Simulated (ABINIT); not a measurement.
A run of ABINIT 10.8.3 (patched build):

The input run.abi:

```
pp_dirpath "./"
pseudos "05_B_3_1.5_1.7_pbe_n_v1.0.psp8, 33_As_15_1.8_2.1_pbe_n_v1.0.psp8"

acell 3*1.0
rprim
     4.9880624593     0.0000000000     0.0000000000
    -2.4940312296     4.3197888021     0.0000000000
     0.0000000000     0.0000000000    23.1580758723
ntypat 2
znucl 5 33
natom 3
typat 1 2 2
xred
     0.0000000000     0.0000000000     0.0000000000
     0.6666666700     0.3333333300     0.9195651400
     0.3333333300     0.6666666700     0.0804348600

ecut 34.0

kptopt 1
ngkpt 8 8 2
nshiftk 1
shiftk 0.0 0.0 0.0

ixc 11

nband 21
occopt 3
tsmear 0.00183747

nstep 100
tolvrs 1.0e-10

iomode 3
prtwf 0
prtden 0
prteig 0
prtebands 0
```

Potentials or basis: SPMS NC PBE v1.0.

Run with:

```sh
$ abinit run.abi > log 2>&1
```

Hardware: 1 thread of Intel(R) Xeon(R) Platinum 8259CL CPU @ 2.50GHz (Skylake/Cascade Lake), with other jobs on the host.

Q: Estimate the wall time of this run.

A: It took 2.8 min on 1 thread of Intel(R) Xeon(R) Platinum 8259CL CPU @ 2.50GHz (Skylake/Cascade Lake), on a shared host, peak memory 0.11 GiB. Counts: scf iterations 23, mpi ranks 1, k points 20, bands 21, plane waves 4768.
